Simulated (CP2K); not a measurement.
# BClF2 (chlorodifluoroborane) at BLYP-D3(BJ)/DZVP-MOLOPT-SR-GTH (core potential)

What is the vertical ionisation energy of BClF2 (chlorodifluoroborane) at BLYP-D3(BJ)/DZVP-MOLOPT-SR-GTH (core potential)? 

Program for the calculation: CP2K 2026.2.

2 further runs of the same task are left out: 1 that didn't finish, 1 set aside as unsound or not needed.

### Step 1. The structure to begin with

BClF2: 4 atoms, total charge 0, spin state singlet. SMILES: `FB(F)Cl`. Geometry: relaxed at PBE0-D4/def2-TZVP.

Bond lengths: F1–B2 1.310 Å, B2–F3 1.310 Å, B2–Cl4 1.740 Å. Angles: F1–B2–F3 119.0°, F1–B2–Cl4 120.5°, F3–B2–Cl4 120.5°.

### Step 2. A single-point energy at BLYP-D3(BJ)/DZVP-MOLOPT-SR-GTH (core potential)

Contents of mol.inp:

```
&GLOBAL
    PROJECT mol
    RUN_TYPE ENERGY
    PRINT_LEVEL MEDIUM
&END GLOBAL

&FORCE_EVAL
    METHOD QS
    &DFT
        BASIS_SET_FILE_NAME BASIS_MOLOPT
        POTENTIAL_FILE_NAME GTH_POTENTIALS
        &QS
            METHOD GPW
            EPS_DEFAULT 1.0E-10
        &END QS
        &MGRID
            CUTOFF 400
            REL_CUTOFF 50
            NGRIDS 4
        &END MGRID
        ! isolated system
        &POISSON
            PERIODIC NONE
            POISSON_SOLVER MULTIPOLE
        &END POISSON
        &SCF
            SCF_GUESS ATOMIC
            EPS_SCF 1.0E-06
            MAX_SCF 80
            ADDED_MOS 5
            &DIAGONALIZATION
                ALGORITHM STANDARD
            &END DIAGONALIZATION
            &MIXING
                METHOD BROYDEN_MIXING
                ALPHA 0.4
                NBUFFER 8
            &END MIXING
        &END SCF
        &XC
            &XC_FUNCTIONAL BLYP
            &END XC_FUNCTIONAL
            &VDW_POTENTIAL
                POTENTIAL_TYPE PAIR_POTENTIAL
                &PAIR_POTENTIAL
                    TYPE DFTD3(BJ)
                    PARAMETER_FILE_NAME dftd3.dat
                    REFERENCE_FUNCTIONAL BLYP
                    R_CUTOFF 15
                &END PAIR_POTENTIAL
            &END VDW_POTENTIAL
        &END XC
        ! extra output
        &PRINT
            &MOMENTS
                PERIODIC F
                REFERENCE COM
                MAX_MOMENT 1
            &END MOMENTS
            &MO ON
                ENERGIES T
                OCCUPATION_NUMBERS T
                NDIGITS 6
                &EACH
                    QS_SCF 0
                &END EACH
                ADD_LAST NUMERIC
            &END MO
            &HIRSHFELD OFF
            &END HIRSHFELD
        &END PRINT
    &END DFT
    &SUBSYS
        &CELL
            ABC 9.3 9.1 8.5
            PERIODIC NONE
        &END CELL
        &COORD
            F     -0.173700    -1.254300    -0.546300
            B     -0.067100    -0.041300    -0.062000
            F     -1.011600     0.830100    -0.317700
            Cl     1.307900     0.405300     0.905700
        &END COORD
        &TOPOLOGY
            &CENTER_COORDINATES
            &END CENTER_COORDINATES
        &END TOPOLOGY
        &KIND F
            BASIS_SET DZVP-MOLOPT-SR-GTH-q7
            POTENTIAL GTH-BLYP-q7
        &END KIND
        &KIND B
            BASIS_SET DZVP-MOLOPT-SR-GTH-q3
            POTENTIAL GTH-BLYP-q3
        &END KIND
        &KIND Cl
            BASIS_SET DZVP-MOLOPT-SR-GTH-q7
            POTENTIAL GTH-BLYP-q7
        &END KIND
    &END SUBSYS
&END FORCE_EVAL
```

The run is started by

```bash
$ OMP_NUM_THREADS=1 cp2k.psmp mol.inp > mol.out
```

What it wrote:

```text
CP2K| version string:                                       CP2K version 2026.2
[...]
 GLOBAL| Method name                                                        CP2K
[...]
 GLOBAL| Run type                                                         ENERGY
[...]
 DFT| Spin restricted Kohn-Sham (RKS) calculation                            RKS
 DFT| Multiplicity                                                             1
[...]
 DFT| Charge                                                                   0
[...]
 FUNCTIONAL| BECKE88:
 FUNCTIONAL| LYP:
[...]
 QS| Method:                                                                 GPW
[...]
 QS| Density cutoff [a.u.]:                                                200.0
[...]
 QS| Relative density cutoff [a.u.]:                                        25.0
[...]
                             - Atoms:                                          4
[...]
                             - Spherical basis functions:                     52
[...]
 Number of electrons:                                                         24
[...]
     1 NoMix/Diag. 0.40E+00    0.7     1.55681876       -66.3037983908 -6.63E+01
[...]
    33 Broy./Diag. 0.40E+00    0.9     0.00000075       -66.3798886039  1.10E-06
  *** SCF run converged in    33 steps ***
[...]
  Overlap energy of the core charge distribution:               0.00000329775419
  Self energy of the core charge distribution:               -168.98078471977573
  Core Hamiltonian energy:                                     46.22033755160525
  Hartree energy:                                              69.67680050289741
  Exchange-correlation energy:                                -13.29185818651932
  Dispersion energy:                                           -0.00438704986827
  Total energy:                                               -66.37988860390649
[...]
                     Mulliken Population Analysis
 #  Atom  Element  Kind  Atomic population                           Net charge
       1     F        1          7.160282                             -0.160282
       2     B        2          2.612084                              0.387916
       3     F        1          7.161468                             -0.161468
       4     Cl       3          7.066166                             -0.066166
 # Total charge                             24.000000                  0.000000
[...]
  Dipole moment [Debye]
    X=  0.2855437E+00 Y=  0.9410820E-01 Z=  0.1944234E+00  Total=      0.3580391
 ENERGY| Total FORCE_EVAL ( QS ) energy [hartree]            -66.379888603906494
[...]
```

Run time: 30 s. Hardware: 1 thread of Arm Neoverse V1, shared host; peak memory 1.2 GiB.

### Step 3. The doublet cation

Contents of mol.inp:

```
&FORCE_EVAL
   METHOD Quickstep
   &DFT
      BASIS_SET_FILE_NAME BASIS_MOLOPT
      POTENTIAL_FILE_NAME GTH_POTENTIALS
      CHARGE 1
      MULTIPLICITY 2
      LSD T
      # Quickstep
      &QS
         METHOD GPW
         EPS_DEFAULT 1.0E-10
      &END QS
      &MGRID
         CUTOFF 400
         REL_CUTOFF 50
         NGRIDS 4
      &END MGRID
      &POISSON
         PERIODIC NONE
         POISSON_SOLVER MULTIPOLE
      &END POISSON
      # self-consistent field
      &SCF
         SCF_GUESS ATOMIC
         EPS_SCF 1.0E-06
         MAX_SCF 40
         &OT
            MINIMIZER CG
            PRECONDITIONER FULL_SINGLE_INVERSE
         &END OT
         &OUTER_SCF
            EPS_SCF 1.0E-06
            MAX_SCF 10
         &END OUTER_SCF
      &END SCF
      &XC
         &XC_FUNCTIONAL BLYP
         &END XC_FUNCTIONAL
         &VDW_POTENTIAL
            POTENTIAL_TYPE PAIR_POTENTIAL
            &PAIR_POTENTIAL
               TYPE DFTD3(BJ)
               PARAMETER_FILE_NAME dftd3.dat
               REFERENCE_FUNCTIONAL BLYP
               R_CUTOFF 15
            &END PAIR_POTENTIAL
         &END VDW_POTENTIAL
      &END XC
      &PRINT
         &MOMENTS
            PERIODIC F
            REFERENCE COM
            MAX_MOMENT 1
         &END MOMENTS
         &MO_CUBES
            NLUMO 3
            NHOMO -1
            WRITE_CUBE F
         &END MO_CUBES
         &HIRSHFELD OFF
         &END HIRSHFELD
      &END PRINT
   &END DFT
   # structure
   &SUBSYS
      &CELL
         ABC 9.3 9.1 8.5
         PERIODIC NONE
      &END CELL
      &COORD
         SCALED T
         F    0.46539247   0.38547253   0.41458824
         B    0.47685484   0.51876923   0.47156471
         F    0.37529570   0.61452747   0.44148235
         Cl   0.62470430   0.56784615   0.58541176
      &END COORD
      &KIND F
         BASIS_SET DZVP-MOLOPT-SR-GTH-q7
         POTENTIAL GTH-BLYP-q7
      &END KIND
      &KIND B
         BASIS_SET DZVP-MOLOPT-SR-GTH-q3
         POTENTIAL GTH-BLYP-q3
      &END KIND
      &KIND Cl
         BASIS_SET DZVP-MOLOPT-SR-GTH-q7
         POTENTIAL GTH-BLYP-q7
      &END KIND
   &END SUBSYS
&END FORCE_EVAL

&GLOBAL
   PROJECT mol
   RUN_TYPE ENERGY
   PRINT_LEVEL MEDIUM
&END GLOBAL
```

The run is started by

```bash
$ OMP_NUM_THREADS=1 cp2k.psmp mol.inp > mol.out
```

What it wrote:

```text
CP2K| version string:                                       CP2K version 2026.2
[...]
 GLOBAL| Method name                                                        CP2K
[...]
 GLOBAL| Run type                                                         ENERGY
[...]
 DFT| Spin unrestricted (spin-polarized) Kohn-Sham calculation               UKS
 DFT| Multiplicity                                                             2
[...]
 DFT| Charge                                                                   1
[...]
 FUNCTIONAL| BECKE88:
 FUNCTIONAL| LYP:
[...]
 QS| Method:                                                                 GPW
[...]
 QS| Density cutoff [a.u.]:                                                200.0
[...]
 QS| Relative density cutoff [a.u.]:                                        25.0
[...]
                             - Atoms:                                          4
[...]
                             - Spherical basis functions:                     52
[...]
 Number of electrons:                                                         12
[...]
     1 OT CG       0.80E-01    1.4     0.12008943       -63.7084242131 -6.37E+01
[...]
    21 OT CG       0.96E-01    1.4     0.00000077       -65.9291297261 -6.08E-11
  *** SCF run converged in    21 steps ***
[...]
  Overlap energy of the core charge distribution:               0.00000329775521
  Self energy of the core charge distribution:               -168.98078471977573
  Core Hamiltonian energy:                                     45.68689693248426
  Hartree energy:                                              70.27970670263394
  Exchange-correlation energy:                                -12.91056488930889
  Dispersion energy:                                           -0.00438704990043
  Total energy:                                               -65.92912972611164
[...]
                     Mulliken Population Analysis
 #  Atom  Element  Kind  Atomic population (alpha,beta) Net charge  Spin moment
       1     F        1         3.576310     3.442200    -0.018509     0.134110
       2     B        2         1.205553     1.254673     0.539773    -0.049120
       3     F        1         3.576648     3.443486    -0.020134     0.133163
       4     Cl       3         3.641489     2.859641     0.498870     0.781848
 # Total charge and spin       12.000000    11.000000     1.000000     1.000000
[...]
  Dipole moment [Debye]
    X=  0.2171204E+01 Y=  0.7048107E+00 Z=  0.1524666E+01  Total=      2.7450850
[...]
 HOMO - LUMO gap [eV] :    0.704313
 ENERGY| Total FORCE_EVAL ( QS ) energy [hartree]            -65.929129726111640
[...]
```

Run time: 2.2 min. Hardware: 1 thread of Arm Neoverse V1, shared host; peak memory 0.87 GiB.

### Step 4. Results

At BLYP-D3(BJ)/DZVP-MOLOPT-SR-GTH (core potential):

```
                                          quantity          value
                       singlet BClF2: total energy   -66.37989 Eh
                      singlet BClF2: dipole moment         0.36 D
                        singlet BClF2: HOMO energy       -8.10 eV
                        singlet BClF2: LUMO energy       -1.04 eV
                      singlet BClF2: HOMO–LUMO gap        7.06 eV
                  singlet BClF2: dispersion energy  -11.52 kJ/mol
                      doublet cation: total energy   -65.92913 Eh
doublet cation: HOMO energy (highest over α and β)      -16.95 eV
 doublet cation: LUMO energy (lowest over α and β)      -16.25 eV
                 doublet cation: dispersion energy  -11.52 kJ/mol
                              doublet cation: ⟨S²⟩          0.753
vertical ionisation energy (to the doublet cation)      12.266 eV
```

In words: Removing an electron at fixed nuclei costs 12.27 eV (283 kcal/mol). The negative HOMO energy of the first species, 8.10 eV, lies 4.17 eV below that difference.
